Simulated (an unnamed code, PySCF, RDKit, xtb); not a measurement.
# BSi2NH8O2: ranking a sample of isomers, part 2 of 2

Which of a sample of isomers of BSi2NH8O2 is the most stable in the gas at 298.15 K, and what are its properties? The sample is small against all isomers, and the most stable one of this formula need not be in it.

xtb, the unnamed code and PySCF; isolated molecules.

### Step 11. c842a at CCSD(T)/def2-SVP

The input, input.yaml:

```yaml
crystal:
  periodic: [false, false, false]
  atoms:
    - {symbol: B, position_ang: [0.523109, 2.464965, -0.898844]}
    - {symbol: N, position_ang: [0.077940, 3.109459, 0.262194]}
    - {symbol: O, position_ang: [0.298259, 1.126712, -1.125434]}
    - {symbol: O, position_ang: [-0.589079, 0.186961, 1.267948]}
    - {symbol: Si, position_ang: [-0.516644, -0.092322, -0.368224]}
    - {symbol: Si, position_ang: [0.250395, -0.044228, 2.684598]}
    - {symbol: H, position_ang: [0.247803, 4.090775, 0.428535]}
    - {symbol: H, position_ang: [-0.429616, 2.637047, 1.000199]}
    - {symbol: H, position_ang: [1.130883, 3.092960, -1.737140]}
    - {symbol: H, position_ang: [0.220265, -1.358667, -0.625630]}
    - {symbol: H, position_ang: [-1.914282, -0.150229, -0.868596]}
    - {symbol: H, position_ang: [1.519869, -0.787590, 2.423144]}
    - {symbol: H, position_ang: [0.566136, 1.290813, 3.272906]}
    - {symbol: H, position_ang: [-0.593369, -0.817031, 3.640204]}
basis:
  gaussian:
    orbitals: def2-SVP
correlation:
  method: ccsd_t
  frozen_orbitals: {B: 1, H: 0, Si: 5, O: 1, "N": 1}
```

Started as:

```
$ dft run input.yaml --threads 2 --pin off --max-ram 6090MiB --events-out events.jsonl --progress --plain --runs-dir runs
```

The log of the run, cut to the lines that bear on the results:

```text
Warning: RAYON_NUM_THREADS=2 ignored (pool sized by the plan → 2); use --threads N
Functional definition: HF
  name "HF"
[...]
1280 factors; integrals over basis functions are off by at most 1.1e-3 eV
[...]
mean field -22075.29803892 eV, -811.2522397560 hartree, gradient 5.4e-6 eV, S^2 0.000000; 0 other end points of the search recorded, 0 dependent functions left out
14 core orbitals not correlated: weight in the atoms' cores, before any rotation towards them, 1.000 or more for the frozen orbitals, at most 0.000 for the correlated occupied ones
reference -22075.29803892 eV, -811.2522397560 hartree; 18, 18 occupied and 100, 100 virtual orbitals, 1280 factors
second order -22.12732048 eV of doubles, -0.00000000 eV of singles
cycle   1  -22.98206266 eV  change   -8.5e-1 eV  update   1.2e-1
[...]
cycle   9  -23.77690919 eV  change   -2.0e-5 eV  update   2.4e-5
perturbative correction -0.57301866 eV, -0.0210580475 hartree
Total energy: -22099.64796678 eV, -812.1470830996 hartree
```

Wall time 20 s (2 threads of Arm Neoverse V2, shared host); peak memory 0.85 GiB.

### Step 12. The ranking

Energies in kcal/mol from c842a; G adds the thermal terms to the CCSD(T)/def2-SVP + MP2/def2-TZVPP - MP2/def2-SVP energy. The columns left of the relaxed level are at the tight-binding geometries.

```csv
label,SMILES,spin,GFN2-xTB,HF/STO-3G,r2SCAN-D4/def2-SVP,PBE0-D4/def2-SVP,HF/def2-SVP,MP2/def2-SVP,CCSD(T)/def2-SVP + MP2/def2-TZVPP - MP2/def2-SVP,G,share at equilibrium,T1
c842a,NBO[SiH2]O[SiH3],singlet,0.0,0.0,0.0,0.0,0.0,0.0,0.0,0.0,85.1 %,0.013
c526d,NB(O[SiH3])O[SiH3],singlet,4.2,-22.8,-2.7,-3.6,-3.5,-2.5,1.8,1.0,14.9 %,0.012
```

Lowest found: c842a, `NBO[SiH2]O[SiH3]`, a singlet. Bond lengths: B1–N2 1.401 Å, B1–O3 1.376 Å, O3–Si5 1.650 Å, O4–Si5 1.661 Å, O4–Si6 1.663 Å, N2–H7 1.010 Å, N2–H8 1.013 Å, B1–H9 1.211 Å, Si5–H10 1.488 Å, Si5–H11 1.486 Å, Si6–H12 1.494 Å, Si6–H13 1.493 Å, Si6–H14 1.491 Å. Some angles: N2–B1–O3 122.2°, B1–O3–Si5 136.4°, O3–Si5–O4 110.4°, Si5–O4–Si6 142.5°, B1–N2–H7 122.0°, B1–N2–H8 123.3°, N2–B1–H9 119.7°, O3–B1–H9 118.2°, O3–Si5–H10 107.7°, O3–Si5–H11 109.8°.

```xyz
14

B     0.5231    2.4650   -0.8988
N     0.0779    3.1095    0.2622
O     0.2983    1.1267   -1.1254
O    -0.5891    0.1870    1.2679
Si   -0.5166   -0.0923   -0.3682
Si    0.2504   -0.0442    2.6846
H     0.2478    4.0908    0.4285
H    -0.4296    2.6370    1.0002
H     1.1309    3.0930   -1.7371
H     0.2203   -1.3587   -0.6256
H    -1.9143   -0.1502   -0.8686
H     1.5199   -0.7876    2.4231
H     0.5661    1.2908    3.2729
H    -0.5934   -0.8170    3.6402
```

### Step 13. Density, orbitals and dipole (PBE0/def2-SVPD)

Edit input.yaml of step 11 so:

```diff
@@ -4,3 +4,3 @@
     - {symbol: B, position_ang: [0.523109, 2.464965, -0.898844]}
-    - {symbol: N, position_ang: [0.077940, 3.109459, 0.262194]}
+    - {symbol: "N", position_ang: [0.077940, 3.109459, 0.262194]}
     - {symbol: O, position_ang: [0.298259, 1.126712, -1.125434]}
@@ -18,6 +18,4 @@
 basis:
-  gaussian:
-    orbitals: def2-SVP
-correlation:
-  method: ccsd_t
-  frozen_orbitals: {B: 1, H: 0, Si: 5, O: 1, "N": 1}
+  gaussian: {orbitals: def2-SVPD}
+hamiltonian: {xc: pbe0}
+output: {forces: true, orbitals: {seedname: orbitals}}
```

Started as:

```
$ dft run input.yaml --threads 2 --pin off --max-ram 6090MiB --events-out events.jsonl --progress --plain --runs-dir runs
```

The log of the run, cut to the lines that bear on the results:

```text
Warning: RAYON_NUM_THREADS=2 ignored (pool sized by the plan → 2); use --threads N
[... 2 set-up lines as earlier in the session ...]
[...]
1706 factors; their error is unknown
[...]
mean field -22128.44355026 eV, -813.2053012742 hartree, gradient 3.4e-5 eV, S^2 0.000000; 0 other end points of the search recorded, 0 dependent functions left out
[...]
reference -22128.44359560 eV, -813.2053029407 hartree; 32, 32 occupied and 166, 166 virtual orbitals, 1706 factors
[...]
Atom 9 at     0.220265    -1.358667    -0.625630 Å, force     0.010576     0.023701    -0.004104 eV/Å
Atom 10 at    -1.914282    -0.150229    -0.868596 Å, force     0.003409     0.027312     0.013691 eV/Å
Atom 11 at     1.519869    -0.787590     2.423144 Å, force    -0.024964     0.009950    -0.014118 eV/Å
Atom 12 at     0.566136     1.290813     3.272906 Å, force    -0.016018    -0.008508    -0.018296 eV/Å
Atom 13 at    -0.593369    -0.817031     3.640204 Å, force    -0.016829     0.007550    -0.029280 eV/Å
Dipole moment:    -0.082869     0.058496     0.362807 e Å
```

Run time: 7.2 s. Hardware: 2 threads of Arm Neoverse V2, shared host; peak memory 0.63 GiB.

### Step 14. Electronic excitations (TD-PBE0/def2-SVPD)

An in-house driver calls PySCF's response routines at TD-PBE0/def2-SVPD; it has no typed input.

The log of the run:

```text
coarse grid: 12528 points
cycle   1  E = -812.9271735111  dE =  4.463e-01  |g| = 9.392e-01  |ddm| = 6.004e+00
cycle   2  E = -812.6347847805  dE =  2.924e-01  |g| = 1.533e+00  |ddm| = 3.213e+00
cycle   3  E = -813.0936787307  dE = -4.589e-01  |g| = 1.092e-01  |ddm| = 2.008e+00
cycle   4  E = -813.0955962767  dE = -1.918e-03  |g| = 6.064e-02  |ddm| = 2.833e-01
cycle   5  E = -813.0963571425  dE = -7.609e-04  |g| = 1.128e-02  |ddm| = 6.881e-02
cycle   6  E = -813.0963868650  dE = -2.972e-05  |g| = 1.876e-03  |ddm| = 2.402e-02
cycle   7  E = -813.0963874967  dE = -6.316e-07  |g| = 9.760e-04  |ddm| = 4.239e-03
final grid: 111448 points
cycle   8  E = -813.2053845770  dE = -1.663e-05  |g| = 9.315e-03  |ddm| = 9.156e-02
cycle   9  E = -813.2053576839  dE =  2.689e-05  |g| = 1.497e-02  |ddm| = 2.378e-02
cycle  10  E = -813.2054016098  dE = -4.393e-05  |g| = 6.130e-04  |ddm| = 1.529e-02
cycle  11  E = -813.2054016996  dE = -8.985e-08  |g| = 1.905e-04  |ddm| = 1.161e-03
cycle  12  E = -813.2054017057  dE = -6.008e-09  |g| = 8.222e-05  |ddm| = 3.532e-04
cycle  13  E = -813.2054017070  dE = -1.378e-09  |g| = 2.057e-05  |ddm| = 1.371e-04
cycle  14  E = -813.2054017071  dE = -7.412e-11  |g| = 8.391e-06  |ddm| = 3.651e-05
converged SCF energy = -813.2054017071

Static polarisability (au): isotropic 80.170, principal 70.236 83.401 86.873

Singlet excitations
state   eV       nm        f      main configurations
  1   6.8123    182.0   0.01274   H->L 0.94
  2   7.2842    170.2   0.00521   H-1->L 0.80, H-3->L 0.10
  3   7.3848    167.9   0.02120   H->L+1 0.53, H-2->L 0.24, H->L+2 0.09
  4   7.4783    165.8   0.00618   H-2->L 0.65, H->L+1 0.18
  5   7.7766    159.4   0.00474   H->L+2 0.57, H->L+4 0.15
  6   7.9793    155.4   0.04428   H->L+3 0.50, H-4->L 0.08
  7   7.9857    155.3   0.01718   H-3->L 0.44, H->L+3 0.15, H-4->L 0.11
  8   8.0467    154.1   0.01784   H->L+4 0.16, H->L+2 0.14, H-1->L+3 0.13

Triplet excitations (Tamm-Dancoff, eV): 6.5372 6.7279 6.9561
```

The roots found:

```csv
excited state,energy (eV),strength
1,6.812,0.0127
2,7.284,0.0052
3,7.385,0.0212
4,7.478,0.0062
5,7.777,0.0047
6,7.979,0.0443
7,7.986,0.0172
8,8.047,0.0178
```

### Step 15. NMR shieldings (GIAO PBE0/pcSseg-1)

An in-house driver calls PySCF's response routines at GIAO PBE0/pcSseg-1; it has no typed input.

The log of the run:

```text
coarse grid: 12528 points
cycle   1  E = -813.2747355609  dE =  4.854e-01  |g| = 9.957e-01  |ddm| = 3.272e+00
cycle   2  E = -812.9912902637  dE =  2.834e-01  |g| = 1.577e+00  |ddm| = 1.844e+00
cycle   3  E = -813.4488982531  dE = -4.576e-01  |g| = 1.170e-01  |ddm| = 1.298e+00
cycle   4  E = -813.4509942532  dE = -2.096e-03  |g| = 5.992e-02  |ddm| = 1.171e-01
cycle   5  E = -813.4516886983  dE = -6.944e-04  |g| = 1.168e-02  |ddm| = 3.960e-02
cycle   6  E = -813.4517168303  dE = -2.813e-05  |g| = 1.692e-03  |ddm| = 9.778e-03
cycle   7  E = -813.4517175138  dE = -6.835e-07  |g| = 4.083e-04  |ddm| = 1.826e-03
final grid: 111448 points
cycle   8  E = -813.5005851812  dE = -1.526e-05  |g| = 9.612e-03  |ddm| = 1.430e-02
cycle   9  E = -813.5005610421  dE =  2.414e-05  |g| = 1.496e-02  |ddm| = 1.357e-02
cycle  10  E = -813.5006015362  dE = -4.049e-05  |g| = 7.271e-04  |ddm| = 8.795e-03
cycle  11  E = -813.5006016545  dE = -1.182e-07  |g| = 1.962e-04  |ddm| = 7.873e-04
cycle  12  E = -813.5006016608  dE = -6.279e-09  |g| = 8.146e-05  |ddm| = 1.644e-04
cycle  13  E = -813.5006016619  dE = -1.160e-09  |g| = 2.017e-05  |ddm| = 5.552e-05
cycle  14  E = -813.5006016620  dE = -6.094e-11  |g| = 8.775e-06  |ddm| = 1.657e-05
converged SCF energy = -813.5006016620

GIAO shielding tensors (ppm)
atom      isotropic    diamagn.    paramagn.     s11        s22        s33       span
  0 B       74.302     194.480    -120.177     46.464     77.485     98.959     52.495
  1 N      174.714     321.065    -146.351     96.729    199.316    228.096    131.367
  2 O      198.910     399.117    -200.207    146.659    177.303    272.767    126.108
  3 O      288.718     402.115    -113.396    215.565    297.646    352.945    137.381
  4 Si     386.139     880.445    -494.306    375.120    383.606    399.691     24.571
  5 Si     387.759     878.843    -491.084    346.155    352.671    464.451    118.296
  6 H       28.233      28.310      -0.077     23.610     24.941     36.149     12.539
  7 H       27.874      34.197      -6.322     21.370     27.140     35.113     13.743
  8 H       26.917      28.409      -1.491     24.117     26.399     30.236      6.120
  9 H       26.321      30.973      -4.653     22.841     24.586     31.536      8.695
 10 H       26.276      29.829      -3.553     23.051     24.150     31.629      8.579
 11 H       26.150      29.419      -3.269     23.173     24.579     30.696      7.523
 12 H       26.202      28.647      -2.446     22.598     25.523     30.484      7.886
 13 H       26.252      27.931      -1.679     22.977     24.410     31.367      8.390
```

Isotropic shieldings, averaged over atoms that the bond graph makes equivalent (absolute, not shifts):

| atoms | shielding (ppm) |
| --- | --- |
| B1 | 74.3 |
| N2 | 174.7 |
| O3 | 198.9 |
| O4 | 288.7 |
| Si5 | 386.1 |
| Si6 | 387.8 |
| H7, H8 | 28.05 |
| H9 | 26.92 |
| H10, H11 | 26.30 |
| H12, H13, H14 | 26.20 |

### Step 16. The cation at the same geometry (PBE0/def2-SVPD)

Edit input.yaml of step 13 so:

```diff
@@ -18,4 +18,9 @@
 basis:
-  gaussian: {orbitals: def2-SVPD}
-hamiltonian: {xc: pbe0}
-output: {forces: true, orbitals: {seedname: orbitals}}
+  gaussian:
+    orbitals: def2-SVPD
+total_charge: 1
+magnetization:
+  spin_polarized: true
+  initial_magnetization: 1
+hamiltonian:
+  xc: pbe0
```

Started as:

```
$ dft run input.yaml --threads 2 --pin off --max-ram 6090MiB --events-out events.jsonl --progress --plain --runs-dir runs
```

The log of the run, cut to the lines that bear on the results:

```text
Warning: RAYON_NUM_THREADS=2 ignored (pool sized by the plan → 2); use --threads N
[... 2 set-up lines as earlier in the session ...]
[...]
1706 factors; their error is unknown
[...]
mean field -22118.40941973 eV, -812.8365537787 hartree, gradient 8.9e-6 eV, S^2 0.763236; 8 other end points of the search recorded, 0 dependent functions left out
reference -22118.40946449 eV, -812.8365554235 hartree; 32, 31 occupied and 166, 167 virtual orbitals, 1706 factors
Total energy: -22118.40946449 eV, -812.8365554235 hartree
```

It took 29 s on 2 threads of Arm Neoverse V2, shared host; peak memory 0.87 GiB.

Difference from the parent: 10.03 eV.

### Step 17. The anion at the same geometry (PBE0/def2-SVPD)

The input, input.yaml:

```yaml
basis:
  gaussian:
    orbitals: def2-SVPD
crystal:
  periodic: [false, false, false]
  atoms:
    - symbol: B
      position_ang: [0.523109, 2.464965, -0.898844]
    - symbol: N
      position_ang: [0.077940, 3.109459, 0.262194]
    - symbol: O
      position_ang: [0.298259, 1.126712, -1.125434]
    - symbol: O
      position_ang: [-0.589079, 0.186961, 1.267948]
    - symbol: Si
      position_ang: [-0.516644, -0.092322, -0.368224]
    - symbol: Si
      position_ang: [0.250395, -0.044228, 2.684598]
    - symbol: H
      position_ang: [0.247803, 4.090775, 0.428535]
    - symbol: H
      position_ang: [-0.429616, 2.637047, 1.000199]
    - symbol: H
      position_ang: [1.130883, 3.092960, -1.737140]
    - symbol: H
      position_ang: [0.220265, -1.358667, -0.625630]
    - symbol: H
      position_ang: [-1.914282, -0.150229, -0.868596]
    - symbol: H
      position_ang: [1.519869, -0.787590, 2.423144]
    - symbol: H
      position_ang: [0.566136, 1.290813, 3.272906]
    - symbol: H
      position_ang: [-0.593369, -0.817031, 3.640204]
magnetization:
  spin_polarized: true
  initial_magnetization: 1
scf:
  lower_state_search: "off"
total_charge: -1
hamiltonian:
  xc: pbe0
```

Started as:

```
$ dft run input.yaml --threads 2 --pin off --max-ram 6090MiB --events-out events.jsonl --progress --plain --runs-dir runs
```

The log of the run, cut to the lines that bear on the results:

```text
Warning: RAYON_NUM_THREADS=2 ignored (pool sized by the plan → 2); use --threads N
[... 2 set-up lines as earlier in the session ...]
[...]
1706 factors; their error is unknown
[...]
mean field -22127.30264924 eV, -813.1633739351 hartree, gradient 6.0e-6 eV, S^2 0.751113; 0 other end points of the search recorded, 0 dependent functions left out
reference -22127.30269891 eV, -813.1633757606 hartree; 33, 32 occupied and 165, 166 virtual orbitals, 1706 factors
Total energy: -22127.30269891 eV, -813.1633757606 hartree
Checks for a lower state left out: stability, starts, cluster_reference, orbital_swaps, neighbouring_geometries, increment
```

Run time: 9.9 s. Hardware: 2 threads of Arm Neoverse V2, shared host; peak memory 0.74 GiB.

Parent less the species with the added electron: -1.14 eV. The extra electron isn't bound at this geometry, so the number measures the basis, not the molecule.

### Step 18. The triplet at the same geometry (PBE0/def2-SVPD)

Edit input.yaml of step 17 so:

```diff
@@ -1,4 +1 @@
-basis:
-  gaussian:
-    orbitals: def2-SVPD
 crystal:
@@ -34,9 +31,9 @@
       position_ang: [-0.593369, -0.817031, 3.640204]
+basis:
+  gaussian:
+    orbitals: def2-SVPD
+hamiltonian:
+  xc: {name: PBE0}
 magnetization:
   spin_polarized: true
-  initial_magnetization: 1
-scf:
-  lower_state_search: "off"
-total_charge: -1
-hamiltonian:
-  xc: pbe0
+  initial_magnetization: 2
```

Started as:

```
$ dft run input.yaml --threads 2 --pin off --max-ram 6090MiB --events-out events.jsonl --progress --plain --runs-dir runs
```

The log of the run, cut to the lines that bear on the results:

```text
Warning: RAYON_NUM_THREADS=2 ignored (pool sized by the plan → 2); use --threads N
[... 2 set-up lines as earlier in the session ...]
[...]
1706 factors; their error is unknown
[...]
mean field -22121.76156000 eV, -812.9597426614 hartree, gradient 8.0e-6 eV, S^2 2.006746; 8 other end points of the search recorded, 0 dependent functions left out
reference -22121.76161670 eV, -812.9597447453 hartree; 33, 31 occupied and 165, 167 virtual orbitals, 1706 factors
Total energy: -22121.76161670 eV, -812.9597447453 hartree
```

Run time: 34 s. Hardware: 2 threads of Arm Neoverse V2, shared host; peak memory 0.9 GiB.

It lies 6.68 eV above the singlet.

### Step 19. What came out

The summary covers parts 1 to 2.

| quantity | value |
| --- | --- |
| lowest structure found | NBO[SiH2]O[SiH3], singlet |
| next finalist | NB(O[SiH3])O[SiH3], singlet, 1.0 kcal/mol higher in G |
| share at equilibrium, among the finalists | 85.1 % |
| funnel | 79 starts, 73 minima at GFN2-xTB, 12 screening runs, 4 relaxed, 2 ranked |
| dipole moment (PBE0/def2-SVPD) | 1.81 D |
| HOMO energy (PBE0/def2-SVPD) | -8.06 eV |
| LUMO energy (PBE0/def2-SVPD) | -0.19 eV |
| HOMO–LUMO gap (PBE0/def2-SVPD) | 7.87 eV |
| lowest excitation (TD-PBE0/def2-SVPD) | 6.81 eV (f = 0.013) |
| strongest of the states computed, same level | 7.98 eV (f = 0.044) |
| lowest triplet excitation, same level, Tamm-Dancoff | 6.54 eV |
| vertical ionisation energy | 10.03 eV |
| vertical electron affinity | -1.14 eV (unbound: the value depends on the basis) |
| vertical triplet less singlet | +6.68 eV |

**Reading.** `NBO[SiH2]O[SiH3]` comes out lowest. Its margin of 1.0 kcal/mol is inside the likely error of CCSD(T)/def2-SVP + MP2/def2-TZVPP - MP2/def2-SVP with harmonic terms (about 1.5 kcal/mol), so the order of the first two is not settled. With 8 minima in the window unscreened, the next finalist need not be the second lowest, and margin and share hold for the finalists alone. GFN2-xTB already puts its bonding pattern lowest among the structures in one piece; HF/STO-3G, r2SCAN-D4/def2-SVP, PBE0-D4/def2-SVP, HF/def2-SVP and MP2/def2-SVP favour the singlet NB(O[SiH3])O[SiH3]. 8 minima inside the window were never screened. Lowest found is not proven lowest: the search is finite, and each finalist counts with one conformer.
